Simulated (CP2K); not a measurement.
# C2H5AlO (SMILES [CH3][Al]1[CH2][O]1) at PBE/DZVP-MOLOPT-SR-GTH (core potential), part 2 of 2

CP2K 2026.2. Earlier steps stand in the parts before.

**3. The distorted shape at the same level**

Input file mol.inp:

```
&GLOBAL
 PROJECT_NAME mol
 RUN_TYPE ENERGY
 PRINT_LEVEL MEDIUM
&END

&FORCE_EVAL
 METHOD QS
 &DFT
  BASIS_SET_FILE_NAME BASIS_MOLOPT
  POTENTIAL_FILE_NAME GTH_POTENTIALS
  ! Quickstep
  &QS
   METHOD GPW
   EPS_DEFAULT 1.0E-10
  &END
  &MGRID
   CUTOFF 400
   REL_CUTOFF 50
   NGRIDS 4
  &END
  &POISSON
   PERIODIC NONE
   POISSON_SOLVER MULTIPOLE
  &END
  ! SCF settings
  &SCF
   SCF_GUESS ATOMIC
   EPS_SCF 1.0E-06
   MAX_SCF 100
   ADDED_MOS 10
   &DIAGONALIZATION
    ALGORITHM STANDARD
   &END
   &MIXING
    METHOD BROYDEN_MIXING
    ALPHA 0.3
    NBUFFER 8
   &END
  &END
  &XC
   &XC_FUNCTIONAL PBE
   &END
  &END
  ! extra output
  &PRINT
   &MOMENTS
    PERIODIC F
    REFERENCE COM
    MAX_MOMENT 1
   &END
   &MO ON
    ENERGIES T
    OCCUPATION_NUMBERS T
    NDIGITS 6
    &EACH
     QS_SCF 0
    &END
    ADD_LAST NUMERIC
   &END
   &HIRSHFELD OFF
   &END
  &END
 &END
 &SUBSYS
  ! vacuum box
  &CELL
   ABC 10.2 11.7 10.8
   PERIODIC NONE
  &END
  &COORD
   C     -0.556249     0.867297    -1.363502
   Al     0.165951    -0.529603    -0.237802
   C      0.793351    -1.733103     1.067298
   O      0.903951    -2.062403    -0.379902
   H      0.154351     1.122097    -2.154102
   H     -0.900200     2.226000    -0.517500
   H     -1.476549     0.523897    -1.844102
   H      0.153151    -2.433403     1.605698
   H      1.767851    -1.650303     1.550798
  &END
  &TOPOLOGY
   &CENTER_COORDINATES
   &END
  &END
  &KIND C
   BASIS_SET DZVP-MOLOPT-SR-GTH-q4
   POTENTIAL GTH-PBE-q4
  &END
  &KIND Al
   BASIS_SET DZVP-MOLOPT-SR-GTH-q3
   POTENTIAL GTH-PBE-q3
  &END
  &KIND O
   BASIS_SET DZVP-MOLOPT-SR-GTH-q6
   POTENTIAL GTH-PBE-q6
  &END
  &KIND H
   BASIS_SET DZVP-MOLOPT-SR-GTH-q1
   POTENTIAL GTH-PBE-q1
  &END
 &END
&END
```

The run is started by

```sh
$ OMP_NUM_THREADS=1 cp2k.psmp -i mol.inp > mol.out 2>&1
```

The log of the run:

```text
CP2K| version string:                                       CP2K version 2026.2
 CP2K| Input file name                                                   mol.inp

 GLOBAL| Basis set file name                                        BASIS_MOLOPT
 GLOBAL| Potential file name                                      GTH_POTENTIALS
 GLOBAL| Coordinate file name                                      __STD_INPUT__
 GLOBAL| Method name                                                        CP2K
 GLOBAL| Project name                                                        mol
 GLOBAL| Run type                                                         ENERGY
 GLOBAL| FFT library                                                       FFTW3
 GLOBAL| Diagonalization library                                       ScaLAPACK
 GLOBAL| Global print level                                               MEDIUM
 GLOBAL| Total number of message passing processes                             1
 GLOBAL| Number of threads for this process                                    1
 GLOBAL| CPU model name           Intel(R) Xeon(R) Platinum 8259CL CPU @ 2.50GHz

 CELL| Volume [angstrom^3]:                                          1288.872000
 CELL| Vector a [angstrom]:      10.200     0.000     0.000   |a| =    10.200000
 CELL| Vector b [angstrom]:       0.000    11.700     0.000   |b| =    11.700000
 CELL| Vector c [angstrom]:       0.000     0.000    10.800   |c| =    10.800000
 CELL| Angle (b,c), alpha [degree]:                                    90.000000
 CELL| Angle (a,c), beta  [degree]:                                    90.000000
 CELL| Angle (a,b), gamma [degree]:                                    90.000000
 CELL| Numerically orthorhombic:                                             YES
 CELL| Periodicity                                                          NONE

 GENERATE|  Preliminary Number of Bonds generated:                             0
 GENERATE|  Achieved consistency in connectivity generation.

 PW_GRID| Information for grid number                                          1
 PW_GRID| Cutoff [a.u.]                                                     23.3
 PW_GRID| spherical cutoff:                                                   NO
 PW_GRID|   Bounds   1              0      49                Points:          50
 PW_GRID|   Bounds   2              0      49                Points:          50
 PW_GRID|   Bounds   3              0      49                Points:          50
 PW_GRID| Volume element (a.u.^3)  0.6958E-01     Volume (a.u.^3)      8697.7395
 PW_GRID| Grid span                                                    HALFSPACE

 DFT| Spin restricted Kohn-Sham (RKS) calculation                            RKS
 DFT| Multiplicity                                                             1
 DFT| Number of spin states                                                    1
 DFT| Charge                                                                   0
 DFT| Self-interaction correction (SIC)                                       NO
 DFT| Cutoffs: density                                              1.000000E-10
 DFT|          gradient                                             1.000000E-10
 DFT|          tau                                                  1.000000E-10
 DFT|          cutoff_smoothing_range                               0.000000E+00
 DFT| XC density smoothing                                                  NONE
 DFT| XC derivatives                                                          PW

 FUNCTIONAL| PBE:

 QS| Method:                                                                 GPW
 QS| Density plane wave grid type                        NON-SPHERICAL FULLSPACE
 QS| Number of grid levels:                                                    4
 QS| Density cutoff [a.u.]:                                                200.0
 QS| Multi grid cutoff [a.u.]: 1) grid level                               200.0
 QS|                           2) grid level                                66.7
 QS|                           3) grid level                                22.2
 QS|                           4) grid level                                 7.4
 QS| Grid level progression factor:                                          3.0
 QS| Relative density cutoff [a.u.]:                                        25.0
 QS| Interaction thresholds: eps_pgf_orb:                                1.0E-05
 QS|                         eps_filter_matrix:                          0.0E+00
 QS|                         eps_core_charge:                            1.0E-12
 QS|                         eps_rho_gspace:                             1.0E-10
 QS|                         eps_rho_rspace:                             1.0E-10
 QS|                         eps_gvg_rspace:                             1.0E-05
 QS|                         eps_ppl:                                    1.0E-02
 QS|                         eps_ppnl:                                   1.0E-07

 ATOMIC KIND INFORMATION

  1. Atomic kind: C                                     Number of atoms:       2

     Orbital Basis Set                                     DZVP-MOLOPT-SR-GTH-q4

       Number of orbital shell sets:                                           1
       Number of orbital shells:                                               5
       Number of primitive Cartesian functions:                                5
[... 148 lines left out ...]
  Step     Update method      Time    Convergence         Total energy    Change
[... 1 line left out ...]
  Decoupling Energy:                                               0.0000568412
[... 1 line left out ...]
  Decoupling Energy:                                               0.0000566659
[... 1 line left out ...]
  Decoupling Energy:                                               0.0000702149
[... 1 line left out ...]
  Decoupling Energy:                                               0.0000949699
[... 1 line left out ...]
  Decoupling Energy:                                               0.0001256965
[... 1 line left out ...]
  Decoupling Energy:                                               0.0001416435
[... 1 line left out ...]
  Decoupling Energy:                                               0.0001748380
[... 1 line left out ...]
  Decoupling Energy:                                               0.0001975575
[... 1 line left out ...]
  Decoupling Energy:                                               0.0002240283
[... 1 line left out ...]
  Decoupling Energy:                                               0.0002314648
[... 1 line left out ...]
  Decoupling Energy:                                               0.0002349085
[... 1 line left out ...]
  Decoupling Energy:                                               0.0002352459
[... 1 line left out ...]
  Decoupling Energy:                                               0.0002350952
[... 1 line left out ...]
  Decoupling Energy:                                               0.0002348341
[... 1 line left out ...]
  Decoupling Energy:                                               0.0002348136
[... 1 line left out ...]
  Decoupling Energy:                                               0.0002348264
[... 1 line left out ...]
  Decoupling Energy:                                               0.0002348574
[... 1 line left out ...]
  Decoupling Energy:                                               0.0002348967
[... 1 line left out ...]
  Decoupling Energy:                                               0.0002349280
[... 1 line left out ...]
  Decoupling Energy:                                               0.0002349375
[... 1 line left out ...]
  Decoupling Energy:                                               0.0002349205
[... 2 lines left out ...]
  *** SCF run converged in    21 steps ***

  Electronic density on regular grids:        -21.9999999992        0.0000000008
  Core density on regular grids:               21.9999999981       -0.0000000019
  Total charge density on r-space grids:       -0.0000000011
  Total charge density g-space grids:          -0.0000000011

  Overlap energy of the core charge distribution:               0.00000118496934
  Self energy of the core charge distribution:                -80.89048856235382
  Core Hamiltonian energy:                                     23.64020932717697
  Hartree energy:                                              34.40755229210239
  Exchange-correlation energy:                                 -9.45731897310223

  Total energy:                                               -32.30004473120735

 MO| EIGENVALUES AND OCCUPATION NUMBERS
 MO|
 MO|  Index      Eigenvalue [a.u.]        Eigenvalue [eV]             Occupation
 MO|      1              -0.869481             -23.659790               2.000000
 MO|      2              -0.613471             -16.693386               2.000000
 MO|      3              -0.546827             -14.879909               2.000000
[... 17 lines of this table left out ...]
 MO|     21               0.224655               6.113162               0.000000
 MO| Sum:                                                              22.000000
 MO| E(Fermi):           -0.178421 a.u.         -4.855079 eV
 MO| Band gap:            0.128393 a.u.          3.493759 eV

 !-----------------------------------------------------------------------------!
                     Mulliken Population Analysis

 #  Atom  Element  Kind  Atomic population                           Net charge
       1     C        1          4.434773                             -0.434773
       2     Al       2          2.466502                              0.533498
       3     C        1          4.168178                             -0.168178
[... 5 lines of this table left out ...]
       9     H        4          0.938959                              0.061041
 # Total charge                             22.000000                 -0.000000

 !-----------------------------------------------------------------------------!

 ELECTRIC/MAGNETIC MOMENTS
  Reference Point [Bohr]              9.92591381      9.73212240     10.26569116
  Charges
    Electronic=    -22.00000000    Core=    22.00000000    Total=    -0.00000000
  Dipoles are based on the traditional operator.
  Dipole moment [Debye]
    X= -0.1422295E+01 Y=  0.2949607E+01 Z= -0.3093284E+00  Total=      3.2891929

 ENERGY| Total FORCE_EVAL ( QS ) energy [hartree]            -32.300044731207350

 MEMORY| Estimated peak process memory [MiB]                                1769

 -------------------------------------------------------------------------------
 ----                             MULTIGRID INFO                            ----
 -------------------------------------------------------------------------------
 count for grid        1:          13918          cutoff [a.u.]          200.00
 count for grid        2:           8910          cutoff [a.u.]           66.67
 count for grid        3:           5933          cutoff [a.u.]           22.22
 count for grid        4:           1344          cutoff [a.u.]            7.41
 total gridlevel count  :          30105

 -------------------------------------------------------------------------------
 -                                                                             -
 -                                T I M I N G                                  -
 -                                                                             -
 -------------------------------------------------------------------------------
 SUBROUTINE                       CALLS  ASD         SELF TIME        TOTAL TIME
                                MAXIMUM       AVERAGE  MAXIMUM  AVERAGE  MAXIMUM
 CP2K                                 1  1.0    0.185    0.185   69.103   69.103
 qs_energies                          1  2.0    0.000    0.000   67.970   67.970
 scf_env_do_scf                       1  3.0    0.000    0.000   66.720   66.720
 scf_env_do_scf_inner_loop           21  4.0    0.002    0.002   66.720   66.720
 qs_ks_update_qs_env                 21  5.0    0.000    0.000   47.023   47.023
 rebuild_ks_matrix                   21  6.0    0.000    0.000   47.021   47.021
 qs_ks_build_kohn_sham_matrix        21  7.0    0.003    0.003   47.021   47.021
 fft_wrap_pw1pw2                    383 10.1    0.008    0.008   37.591   37.591
 fft_wrap_pw1pw2_200                254 11.4    4.953    4.953   36.706   36.706
 qs_vxc_create                       21  8.0    0.001    0.001   36.038   36.038
 xc_vxc_pw_create                    21  9.0    0.498    0.498   36.038   36.038
 xc_rho_set_and_dset_create          21 10.0    0.333    0.333   20.868   20.868
 xc_pw_derive                       126 11.0    0.002    0.002   20.644   20.644
 fft3d_s                            384 12.1   17.980   17.980   18.007   18.007
 xc_pw_divergence                    21 10.0    0.001    0.001   14.456   14.456
 -------------------------------------------------------------------------------

 -------------------------------------------------------------------------------
```

Run time: 70 s. Hardware: 1 thread of Intel Xeon Platinum 8259CL at 2.50GHz (Skylake/Cascade Lake), shared host; peak memory 1.8 GiB.

**4. Summary of results**

The summary covers parts 1 to 2.

Level: PBE/DZVP-MOLOPT-SR-GTH (core potential).

| quantity | value |
| --- | --- |
| first shape: total energy | -32.37700 Eh |
| first shape: dipole moment | 3.14 D |
| first shape: HOMO energy | -4.89 eV |
| first shape: LUMO energy | -1.09 eV |
| first shape: HOMO–LUMO gap | 3.79 eV |
| distorted shape: total energy | -32.30004 Eh |
| distorted shape: dipole moment | 3.29 D |
| distorted shape: HOMO energy | -4.86 eV |
| distorted shape: LUMO energy | -1.36 eV |
| distorted shape: HOMO–LUMO gap | 3.49 eV |
| energy change with the C1–H6 bond stretched from 1.091 to 1.637 Å | 2.094 eV |

In words: With the C1–H6 bond stretched from 1.091 to 1.637 Å the energy rises by 2.09 eV (48 kcal/mol). The first shape isn't relaxed at this level, so the change isn't measured from a minimum.
